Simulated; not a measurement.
# ZrMnC2: from a guess to a relaxed structure, part 3 of 4

Where does this trial cell of ZrMnC2 go when cell and atoms are let free?

DFT PBE, scalar-relativistic, plane waves, PAW.

## 4. Final relaxation

The end of the coarse run is made exact in the group found at a tolerance of 0.06 Å and reduced to its primitive cell.

The input, input.yaml:

```yaml
crystal:
  lattice:
    - [3.06674602, 0.0, 0.0]
    - [0.0, 3.06674602, 0.0]
    - [0.0, 0.0, 5.9224453224]
  atoms:
    - { symbol: Zr, position: [0.5, 0.5, 0.5] }
    - { symbol: Mn, position: [0.5, 0.5, 0.0], spin: 2.95 }
    - { symbol: C, position: [0.0, 0.0, 0.0], spin: -0.28 }
    - { symbol: C, position: [0.0, 0.0, 0.5] }
basis:
  ecutwfc: 420
kpoints:
  mp_grid: { grid: [16, 16, 8] }
hamiltonian:
  xc: pbe
scf:
  occupations: { method: gaussian, width: 0.1 }
output:
  forces: true
  stress: true
  eigenvalues: true
  populations: true
  write_density: true
  write_potential: true
  elf: true
  volumetric_format: npy
magnetization:
  spin_polarized: true
relax:
  adjacent_minimum: "off"
  f_tol: 0.01
  max_steps: 80
  cell: { stress_tol: 0.05 }
```

The run is started by

```console
$ dft run input.yaml --threads 1 --pin off --max-ram 2560MiB --backend cpu --events-out ev --progress --plain --runs-dir out
```

Log:

```text
Warning: RAYON_NUM_THREADS=1 ignored (pool sized by the plan → 1); use --threads N
Engine: dft, x86_64-unknown-linux-gnu
Pseudopotentials: kind: paw
Pseudopotential: Zr, paw, valence charge 12, recommended cutoff 420 eV (normal), Zr.paw
Pseudopotential: Mn, paw, valence charge 15, recommended cutoff 420 eV (normal), Mn.paw
Pseudopotential: C, paw, valence charge 4, recommended cutoff 420 eV (normal), C.paw
Functional definition: PBE
  parameter kappa = 0.804
  parameter beta = 0.06672455060314922
  exchange = pbe_x(kappa = kappa, mu = beta*pi^2/3)
  correlation = pbe_c(beta = beta)
Crystal: 4 atoms, lattice volume = 55.700 Å³
Basis set: ecut = 420 eV, 1083 PW (Γ), exchange–correlation on 48×48×80 points (8 copies of the dense FFT grid, shifted against one another)
Bands: 24, of which v1, the nominal top of the filled ones, is band 18 counted from 1 (17 counted from 0)
Symmetry: 16 space group operations
Space group: P4/mmm (ITA 123), of the structure as read, at distance tolerance 3.8e-5 Å
Magnetic group: BNS 123.339 (UNI 999), of the structure as read, at distance tolerance 3.8e-5 Å
k-points: 225 of 2048
Non-local potential: Zr, projectors of the file, l = 0: 3, l = 1: 2, l = 2: 2, l = 3: 2
Non-local potential: Mn, projectors of the file, l = 0: 3, l = 1: 2, l = 2: 3, l = 3: 1
Non-local potential: C, projectors of the file, l = 0: 2, l = 1: 2, l = 2: 1
PAW form: soft (Blöchl's): semilocal exchange-correlation on the pseudo side does not see the compensation charge
PAW one-centre angular grid: Zr, 590 points (default); XC on 64 Gauss nodes
PAW one-centre angular grid: Mn, 590 points (default); XC on 64 Gauss nodes
PAW one-centre angular grid: C, 110 points (default); XC on 64 Gauss nodes
Initial density: superposition of atomic densities (chi_scale 0.1, normalization cell, long waves kept (reshape's long-wave potential 0.04 eV rms))
Starting moments: Σ|m| = 3.23 μB on 2 of 4 sites
Initial wavefunctions: pseudopotential atomic-orbital guess
Functional: x = pbe(κ = 0.804, μ = 0.2195149727645171), c = pbe(β = 0.06672455060314922)
SCF iter   1: F=—  HF=-8583.493724 eV  |F-HF|=—  |Δ(HF+E_count)|=         —  Δρ=6.14e-2 (↑6.14e-2 ↓5.65e-2)  dr2=1.87e1  dr2_m=1.33e-1  M=2.427 μB ∫|m|=3.181 μB  β_m=0.30  ethr=3.10e-3  ⟨swp⟩=4.2  Hψ=38976  notcnv=0
Mixer restart at iter 1: flushing history
preconditioner: auto → Kerker (q_TF=auto, 2.525 Å⁻¹)  [metal: Δε(μ)=0.003 eV  Ē_g=6.724 eV  σ=0.100 eV  W_gap=0.02  n_scr=16 (ndim 8)  ℏωp=21.7 eV  f_vac=0.000  D(μ)=3.50/eV (n_scr^D=38)]
spin=Collinear: Kerker preconditioning applied to the charge; magnetization (m = ρ↑ − ρ↓) channel mixes plain (no charge-response kernel on spin).
SCF iter   2: F=—  HF=-8581.326093 eV  |F-HF|=—  |Δ(HF+E_count)|=    2.17e0  Δρ=3.55e-2 (↑3.55e-2 ↓3.23e-2)  dr2=6.45e0  dr2_m=1.09e-1  M=2.610 μB ∫|m|=3.325 μB  β_m=0.45  ethr=3.10e-3  ⟨swp⟩=2.0  Hψ=20588  notcnv=0  defer=600
SCF iter   3: F=—  HF=-8580.801802 eV  |F-HF|=—  |Δ(HF+E_count)|=   5.24e-1  Δρ=1.56e-2 (↑1.56e-2 ↓1.52e-2)  dr2=9.08e-1  dr2_m=2.61e-2  M=2.769 μB ∫|m|=3.453 μB  β_m=0.54  ethr=3.10e-3  ⟨swp⟩=2.1  Hψ=20173  notcnv=0  defer=619
SCF iter   4: F=—  HF=-8581.020622 eV  |F-HF|=—  |Δ(HF+E_count)|=   2.19e-1  Δρ=1.08e-2 (↑1.08e-2 ↓8.96e-3)  dr2=2.23e-1  dr2_m=8.03e-3  M=2.824 μB ∫|m|=3.515 μB  β_m=0.63  ethr=2.60e-3  ⟨swp⟩=2.0  Hψ=14912  notcnv=0  defer=620
SCF iter   5: F=—  HF=-8581.080168 eV  |F-HF|=—  |Δ(HF+E_count)|=         —  Δρ=3.51e-3 (↑2.96e-3 ↓3.51e-3)  dr2=3.33e-2  dr2_m=1.20e-3  M=2.803 μB ∫|m|=3.549 μB  β_m=0.63  ethr=6.36e-4  ⟨swp⟩=2.2  Hψ=17937  notcnv=0  defer=608
Mixer restart at iter 5: flushing history
SCF iter   6: F=—  HF=-8581.075974 eV  |F-HF|=—  |Δ(HF+E_count)|=   4.19e-3  Δρ=2.06e-3 (↑1.70e-3 ↓2.06e-3)  dr2=1.19e-2  dr2_m=4.29e-4  M=2.787 μB ∫|m|=3.556 μB  β_m=0.82  ethr=9.52e-5  ⟨swp⟩=2.0  Hψ=13993  notcnv=0  defer=603
SCF iter   7: F=—  HF=-8581.075475 eV  |F-HF|=—  |Δ(HF+E_count)|=   4.99e-4  Δρ=1.97e-3 (↑1.97e-3 ↓6.50e-4)  dr2=2.70e-3  dr2_m=3.24e-4  M=2.756 μB ∫|m|=3.558 μB  β_m=0.81  ethr=3.41e-5  ⟨swp⟩=2.1  Hψ=14000  notcnv=0  defer=601
SCF iter   8: F=—  HF=-8581.075590 eV  |F-HF|=—  |Δ(HF+E_count)|=   1.16e-4  Δρ=6.86e-4 (↑6.86e-4 ↓3.62e-4)  dr2=5.59e-4  dr2_m=2.05e-5  M=2.759 μB ∫|m|=3.564 μB  β_m=0.75  ethr=7.71e-6  ⟨swp⟩=2.0  Hψ=20065  notcnv=0  defer=604
SCF iter   9: F=—  HF=-8581.075485 eV  |F-HF|=—  |Δ(HF+E_count)|=   1.05e-4  Δρ=1.72e-4 (↑1.72e-4 ↓1.38e-4)  dr2=6.79e-5  dr2_m=2.22e-6  M=2.758 μB ∫|m|=3.564 μB  β_m=0.87  ethr=1.60e-6  ⟨swp⟩=2.1  Hψ=14154  notcnv=0  defer=604
SCF iter  10: F=—  HF=-8581.075483 eV  |F-HF|=—  |Δ(HF+E_count)|=   1.82e-6  Δρ=6.21e-5 (↑4.72e-5 ↓6.21e-5)  dr2=6.50e-6  dr2_m=2.45e-7  M=2.757 μB ∫|m|=3.563 μB  β_m=0.92  ethr=1.94e-7  ⟨swp⟩=2.5  Hψ=15464  notcnv=0  defer=603
SCF iter  11: F=—  HF=-8581.075485 eV  |F-HF|=—  |Δ(HF+E_count)|=   2.22e-6  Δρ=3.60e-5 (↑2.39e-5 ↓3.60e-5)  dr2=2.98e-6  dr2_m=3.22e-8  M=2.757 μB ∫|m|=3.563 μB  β_m=0.96  ethr=1.86e-8  ⟨swp⟩=2.4  Hψ=14488  notcnv=0  defer=603
SCF iter  12: F=—  HF=-8581.075486 eV  |F-HF|=—  |Δ(HF+E_count)|=   2.11e-7  Δρ=5.62e-6 (↑5.37e-6 ↓5.62e-6)  dr2=1.33e-7  dr2_m=2.03e-9  M=2.756 μB ∫|m|=3.563 μB  β_m=0.98  ethr=8.52e-9  ⟨swp⟩=2.1  Hψ=13572  notcnv=0  defer=603
SCF iter  13: F=—  HF=-8581.075486 eV  |F-HF|=—  |Δ(HF+E_count)|=   2.78e-9  Δρ=3.42e-6 (↑3.11e-6 ↓3.42e-6)  dr2=1.95e-8  dr2_m=1.87e-10  M=2.756 μB ∫|m|=3.563 μB  β_m=0.99  ethr=3.81e-10  ⟨swp⟩=2.0  Hψ=14542  notcnv=0  defer=603
SCF iter  14: F=-8581.075486 eV  HF=-8581.075486 eV  |F-HF|=1.57e-8  |Δ(HF+E_count)|=   5.60e-9  Δρ=3.29e-6 (↑1.89e-6 ↓3.29e-6)  dr2=1.75e-8  dr2_m=3.32e-10  M=2.756 μB ∫|m|=3.563 μB  ethr=5.57e-11  ⟨swp⟩=9.4  Hψ=62383  notcnv=0
the search or the solves at the SCF's close seem to have found levels that the self-consistency loop had missed (the run counts 1). By its estimate they hold under 1e-12 electrons; where the run keeps them, the occupations were computed again with them
SCF 1 converged in 14 iterations: F = -8581.075486 eV  dr2 = 1.75e-8
relax step   1: F+E_penalty+E_count = -8581.07548560 eV  Δ(F+E_penalty+E_count) = +0.000e0 eV  max|allowed force component| = 1.664e-29 eV/Å  Δτ_max = 0.0000 Å  P = +0.188 GPa  Ω = 55.700 Å³  (14 SCF iters, dr2 threshold 1.00e-7 eV, accepted)
[... from here on, the SCF cycles and remarks between the steps are left out ...]
relax step   2: F+E_penalty+E_count = -8581.07888818 eV  Δ(F+E_penalty+E_count) = -3.403e-3 eV  max|allowed force component| = 1.980e-29 eV/Å  Δτ_max = 0.0000 Å  P = -0.411 GPa  Ω = 56.506 Å³  energy of the carried Pulay correction = -9.538e-4 eV  (10 SCF iters, dr2 threshold 4.00e-7 eV, accepted)
relax step   3: F+E_penalty+E_count = -8581.08341059 eV  Δ(F+E_penalty+E_count) = -4.522e-3 eV  max|allowed force component| = 3.419e-29 eV/Å  Δτ_max = 0.0000 Å  P = +0.203 GPa  Ω = 57.623 Å³  energy of the carried Pulay correction = -2.197e-3 eV  (9 SCF iters, dr2 threshold 4.00e-7 eV, accepted)
relax step   4: F+E_penalty+E_count = -8581.08439560 eV  Δ(F+E_penalty+E_count) = -9.850e-4 eV  max|allowed force component| = 9.959e-29 eV/Å  Δτ_max = 0.0000 Å  P = +0.020 GPa  Ω = 58.372 Å³  energy of the carried Pulay correction = -3.041e-3 eV  (10 SCF iters, dr2 threshold 2.02e-7 eV, accepted)
relax step   5: F+E_penalty+E_count = -8581.08686075 eV  Δ(F+E_penalty+E_count) = -2.465e-3 eV  max|allowed force component| = 4.457e-29 eV/Å  Δτ_max = 0.0000 Å  P = +0.296 GPa  Ω = 59.552 Å³  energy of the carried Pulay correction = -4.327e-3 eV  (11 SCF iters, dr2 threshold 4.00e-7 eV, accepted)
relax step   6: F+E_penalty+E_count = -8581.08287406 eV  Δ(F+E_penalty+E_count) = +3.987e-3 eV  max|allowed force component| = 7.272e-30 eV/Å  Δτ_max = 0.0000 Å  P = +0.330 GPa  Ω = 61.432 Å³  energy of the carried Pulay correction = -6.344e-3 eV  (11 SCF iters, dr2 threshold 2.32e-7 eV, rejected (line search))
relax step   7: F+E_penalty+E_count = -8581.08693929 eV  Δ(F+E_penalty+E_count) = -7.854e-5 eV  max|allowed force component| = 1.356e-29 eV/Å  Δτ_max = 0.0000 Å  P = -0.070 GPa  Ω = 60.221 Å³  energy of the carried Pulay correction = -5.068e-3 eV  (15 SCF iters, accepted)
relax step   8: F+E_penalty+E_count = -8581.08686475 eV  Δ(F+E_penalty+E_count) = +7.453e-5 eV  max|allowed force component| = 4.063e-29 eV/Å  Δτ_max = 0.0000 Å  P = +0.011 GPa  Ω = 60.401 Å³  energy of the carried Pulay correction = -5.258e-3 eV  (9 SCF iters, dr2 threshold 5.58e-8 eV, accepted)
relax step   9: F+E_penalty+E_count = -8581.10118844 eV  Δ(F+E_penalty+E_count) = -1.432e-2 eV  max|allowed force component| = 1.203e-29 eV/Å  Δτ_max = 0.0000 Å  P = +0.285 GPa  Ω = 60.401 Å³  stress off target by 6.93e-1 GPa  SCF on the basis re-selected at this cell (its energy is not comparable with the rows above)  (13 SCF iters)
relax step  10: F+E_penalty+E_count = -8581.10388139 eV  Δ(F+E_penalty+E_count) = -2.693e-3 eV  max|allowed force component| = 4.733e-30 eV/Å  Δτ_max = 0.0000 Å  P = +0.139 GPa  Ω = 61.532 Å³  energy of the carried Pulay correction = -1.175e-3 eV  (10 SCF iters, dr2 threshold 4.00e-7 eV, accepted)
relax step  11: F+E_penalty+E_count = -8581.10382339 eV  Δ(F+E_penalty+E_count) = +5.800e-5 eV  max|allowed force component| = 2.140e-29 eV/Å  Δτ_max = 0.0000 Å  P = +0.072 GPa  Ω = 62.563 Å³  energy of the carried Pulay correction = -2.222e-3 eV  (10 SCF iters, dr2 threshold 2.74e-7 eV, accepted)
relax step  12: F+E_penalty+E_count = -8581.10386552 eV  Δ(F+E_penalty+E_count) = -4.213e-5 eV  max|allowed force component| = 2.339e-29 eV/Å  Δτ_max = 0.0000 Å  P = -0.005 GPa  Ω = 62.534 Å³  energy of the carried Pulay correction = -2.198e-3 eV  (7 SCF iters, dr2 threshold 3.61e-8 eV, accepted)
relax step  13: F+E_penalty+E_count = -8581.10681851 eV  Δ(F+E_penalty+E_count) = -2.953e-3 eV  max|allowed force component| = 2.219e-29 eV/Å  Δτ_max = 0.0000 Å  P = +0.054 GPa  Ω = 62.534 Å³  stress off target by 1.14e-1 GPa  SCF on the basis re-selected at this cell (its energy is not comparable with the rows above)  (12 SCF iters)
relax step  14: F+E_penalty+E_count = -8581.10660855 eV  Δ(F+E_penalty+E_count) = +2.100e-4 eV  max|allowed force component| = 5.058e-28 eV/Å  Δτ_max = 0.0000 Å  P = +0.018 GPa  Ω = 62.885 Å³  energy of the carried Pulay correction = -3.639e-4 eV  (9 SCF iters, dr2 threshold 3.24e-8 eV, accepted)
relax step  15: F+E_penalty+E_count = -8581.10650023 eV  Δ(F+E_penalty+E_count) = +1.083e-4 eV  max|allowed force component| = 5.423e-30 eV/Å  Δτ_max = 0.0000 Å  P = +0.001 GPa  Ω = 62.998 Å³  energy of the carried Pulay correction = -4.829e-4 eV  (10 SCF iters, accepted)
relax step  16: F+E_penalty+E_count = -8581.10699648 eV  Δ(F+E_penalty+E_count) = -4.963e-4 eV  max|allowed force component| = 3.239e-29 eV/Å  Δτ_max = 0.0000 Å  P = +0.005 GPa  Ω = 62.998 Å³  stress off target by 1.73e-2 GPa  SCF on the basis re-selected at this cell (its energy is not comparable with the rows above)  (10 SCF iters)
basis re-selected at this cell: Δ(F+E_penalty+E_count) = -4.963e-4 eV, ΔP = +0.004 GPa vs the last step (what re-selecting the basis moved, of the pressure what is left beyond the Pulay correction that the steps carried, after the strain that the cell walked since its last selection, with what the two solves' SCF thresholds leave and, on support functions, any second-order correction that the steps lacked; it is no measure of the basis error at this ecutwfc). This SCF's stress stands 1.73e-2 GPa from its target on what of the cell is left free (relax.cell.stress_tol is 5.00e-2 GPa) and its largest allowed force component is 3.24e-29 eV/Å (relax.f_tol is 1.00e-2 eV/Å): within both
SCF converged after 10 iterations
Magnetization: 2.7560 μB (18.8780 up, 16.1220 down)
Absolute magnetization: 3.8403 μB (∫|ρ↑−ρ↓|, with the PAW one-centre terms)
Spin contamination: 0.3982 ħ² per cell (⟨S²⟩ above its minimum at these occupations)
Per-site moments (μB) at R_I (Å): [(-0.0056943362482690975, 0.8844481025028067), (2.872075250405559, 0.8844481025028067), (-0.3992434310188439, 0.8844481025028067), (-0.009230517348026905, 0.8844481025028067)]
Free energy (F): -8581.106996 eV
Harris-Foulkes:  -8581.106996 eV  (|F-HF|=3.64e-12)
Internal energy: -8581.095726 eV  (E = F + TS)
E sigma→0 (E₀):  -8581.101361 eV
Entropy (-TS):   -0.011270 eV (-2.818 meV/atom)
Fermi energy:    9.570787 eV
--- Per-component energies (eV) ---
  E_band       = -435.569185
  E_kinetic    = 806.539696
  E_local      = -3551.515276  (includes V_loc(G=0)·N_el)
  E_nonlocal   = 377.217319
  E_hartree    = 1387.607086
  E_xc         = -368.622834
  E_vxc        = -451.576571  (∫ρ·V_xc dr)
  E_paw        = -4451.862664  (= ΣΔE_a)
  E_vpaw       = -391.448526  (= ΣTr[D̂ρ^β])
  E_aug_tail   = 0.000026  (compensation charges beyond the density's cutoff)
  E_ewald      = -2780.459078
  E_smearing   = -0.011270  (= −TS)
  E_closure    = 0.000000  (closes the sum)
  Σ components = -8581.106996   (vs F -8581.106996, Δ=0.00e0)
--- Forces (eV/Å), atoms counted from 1 ---
  atom   1  Zr    -0.00000000    -0.00000000     0.00000000
  atom   2  Mn    -0.00000000    -0.00000000     0.00000000
  atom   3  C      0.00000000    -0.00000000     0.00000000
  atom   4  C     -0.00000000     0.00000000     0.00000000
  max |Σ_I F_I| component: 4.71e-29 eV/Å
--- Stress (GPa, compression-positive) ---
       -0.000737       0.000000       0.000000
        0.000000      -0.000737       0.000000
        0.000000       0.000000       0.017317
  P = ⅓ Tr σ = 0.0053 GPa (0.053 kbar)
--- Band table (eV; the first three rows and the last of 450) ---
  k-point 0 ↑: bands = ["-71.5398", "-40.4282", "-40.1557", "-40.1557", "-38.2275", "-16.6464", "-15.8480", "-15.8480", "-1.5295", "-0.5900", "6.3143", "6.3227", "6.6758", "7.5843", "7.5843", "8.0676", "8.8211", "10.0540", "10.3519", "10.3519", "10.8872", "11.3107", "11.3107", "13.5474"]
  k-point 1 ↑: bands = ["-71.5398", "-40.4282", "-40.1557", "-40.1557", "-38.2275", "-16.6465", "-15.8480", "-15.8480", "-1.5174", "-0.6064", "6.3146", "6.3621", "6.6837", "7.5849", "7.5849", "8.0676", "8.8206", "9.8034", "10.3515", "10.3515", "11.1224", "11.3089", "11.3089", "13.5492"]
  k-point 2 ↑: bands = ["-71.5398", "-40.4282", "-40.1557", "-40.1557", "-38.2275", "-16.6466", "-15.8480", "-15.8480", "-1.4863", "-0.6477", "6.3151", "6.4654", "6.7029", "7.5863", "7.5863", "8.0676", "8.8193", "9.3928", "10.3505", "10.3505", "11.3043", "11.3043", "11.4922", "13.5535"]
  k-point 224 ↓: bands = ["-68.1069", "-38.0316", "-36.9826", "-36.9826", "-36.7937", "-16.6918", "-16.6918", "-16.4491", "-0.2943", "0.0479", "6.6632", "6.6632", "9.5241", "9.5639", "9.5639", "10.0603", "10.2501", "10.2501", "10.4693", "10.4693", "10.4743", "11.8168", "12.1743", "12.4392"]
--- Relaxed structure (13 steps of the walk, 12 accepted, 3 SCFs on fresh bases) ---
  F+E_penalty+E_count = -8581.10699648 eV   max|allowed force component| = 3.239e-29 eV/Å   (the final SCF, on the basis selected at the relaxed cell)
  cell:  # Å, volume = 62.9980 Å³
    - [3.0322387921808938, -7.732787458801812e-35, 0.0]
    - [-7.793199860823701e-35, 3.0322387921808938, 0.0]
    - [0.0, 0.0, 6.851726306255268]
  atoms:
    - { symbol: Zr, position: [0.5, 0.5, 0.5] }
    - { symbol: Mn, position: [0.5, 0.5, 0.0] }
    - { symbol: C, position: [-7.24988543095655e-36, 1.9850926684542456e-36, 0.0] }
    - { symbol: C, position: [-1.0161895694881177e-34, -9.835746376896526e-36, 0.5] }
--- Löwdin populations: 4 sites ---
  site symbol       q [e]    m [muB]
     0     Zr     11.2561     0.0081
     1     Mn     14.1101     3.3381
     2      C      4.8326    -0.5913
     3      C      4.6756    -0.0099
  spilling = 0.003587 (of n_electrons = 35.000000)
```

Wall time 6.3 min (1 thread of AMD EPYC 9R14 (Zen 4), shared host); peak memory 0.85 GiB.

Step by step:

| step | E - E(step 1) (eV/cell) | largest force component (eV/Å) | pressure (GPa) | volume (Å³) |
| --- | --- | --- | --- | --- |
| 1 | 0.0000 | 0.0000 | 0.19 | 55.70 |
| 2 | -0.0034 | 0.0000 | -0.41 | 56.51 |
| 3 | -0.0079 | 0.0000 | 0.20 | 57.62 |
| 4 | -0.0089 | 0.0000 | 0.02 | 58.37 |
| 5 | -0.0114 | 0.0000 | 0.30 | 59.55 |
| 6 | -0.0074 | 0.0000 | 0.33 | 61.43 |
| 7 | -0.0115 | 0.0000 | -0.07 | 60.22 |
| 8 | -0.0114 | 0.0000 | 0.01 | 60.40 |
| 9 | -0.0257 | 0.0000 | 0.29 | 60.40 |
| 10 | -0.0284 | 0.0000 | 0.14 | 61.53 |
| 11 | -0.0283 | 0.0000 | 0.07 | 62.56 |
| 12 | -0.0284 | 0.0000 | -0.01 | 62.53 |
| 13 | -0.0313 | 0.0000 | 0.05 | 62.53 |
| 14 | -0.0311 | 0.0000 | 0.02 | 62.89 |
| 15 | -0.0310 | 0.0000 | 0.00 | 63.00 |
| 16 | -0.0315 | 0.0000 | 0.01 | 63.00 |

Step 1 is the start. Steps 9, 13, 16 each repeat the geometry before them on a plane-wave basis chosen anew, so the energy can jump there without any move. Step 6 was tried and not accepted.

|  | before | after | change |
| --- | --- | --- | --- |
| a (Å) | 3.067 | 3.032 | -1.1 % |
| b (Å) | 3.067 | 3.032 | -1.1 % |
| c (Å) | 5.922 | 6.852 | +15.7 % |
| volume (Å³/atom) | 13.93 | 15.75 | +13.1 % |
| shortest distance (Å) | 2.169 | 2.144 | -1.1 % |
| space group (0.01 Å) | P4/mmm | P4/mmm | same |

Forces and stress were held to the start's 16 operations: a distortion of lower symmetry was not tested.

Site by site:

```
atom  moment in the atom's sphere (μB)  Löwdin electrons
 Zr1                             -0.01             11.26
 Mn2                              2.87             14.11
  C3                             -0.40              4.83
  C4                             -0.01              4.68
```

Density in a lattice plane of the grid's cell (edges 3.03 and 6.85 Å, at 0.500 of the third edge), which holds Zr and Mn.

Ten even steps from ' ' (0.04 e/Å³) to '@' (28.42 e/Å³):
```
        --++--      
                    
                    
                    
                    
                    
                    
                    
        ......      
      ..........    
        ......      
                    
                    
                    
                    
                    
                    
                    
        --++--      
      ..++@@++..    
```
Columns run along the first of these edges and rows up along the second, over one cell in 10 and 20 even steps from the bottom left corner. Atoms in the plane (fractional): Zr at (0.50, 0.50), Mn at (0.50, 0.00).

ELF in the same plane.

Ten even steps from ' ' (0.03) to '@' (0.90):
```
::....==##%%##==....
......::--==--::....
..........::........
  ......::::::......
      ..........    
..                  
....  ..--==--..  ..
::....++%%@@%%++....
::..--%%##++##%%--..
::..==%%++  ++%%==..
::..--%%##++##%%--..
::....++%%@@%%++....
....  ..--==--..  ..
..                  
      ..........    
  ......::::::......
..........::........
......::--==--::....
::....==##%%##==....
::....++%%@@%%++....
```
Columns run along the first of these edges and rows up along the second, over one cell in 10 and 20 even steps from the bottom left corner. Atoms in the plane (fractional): Zr at (0.50, 0.50), Mn at (0.50, 0.00).

Both are smooth fields of the valence electrons: close to the nuclei they are not physical.

Spin density (up less down) in a lattice plane of the grid's cell (edges 3.03 and 6.85 Å, at 0.500 of the third edge), which holds Zr and Mn.

Ten even steps from ' ' (0.00 e/Å³) to '@' (6.56 e/Å³):
```
        --++--      
          ..        
                    
                    
                    
                    
                    
                    
                    
                    
                    
                    
                    
                    
                    
                    
                    
          ..        
        --++--      
      ..++@@++..    
```
Columns run along the first of these edges and rows up along the second, over one cell in 10 and 20 even steps from the bottom left corner. Atoms in the plane (fractional): Zr at (0.50, 0.50), Mn at (0.50, 0.00).

The highest ELF values outside the cores: 0.85 in the shell around C, 0.7 Å from C; 0.83 beside C, off the lines to its neighbours, 0.8 Å from C.

[end of part 3 of 4]
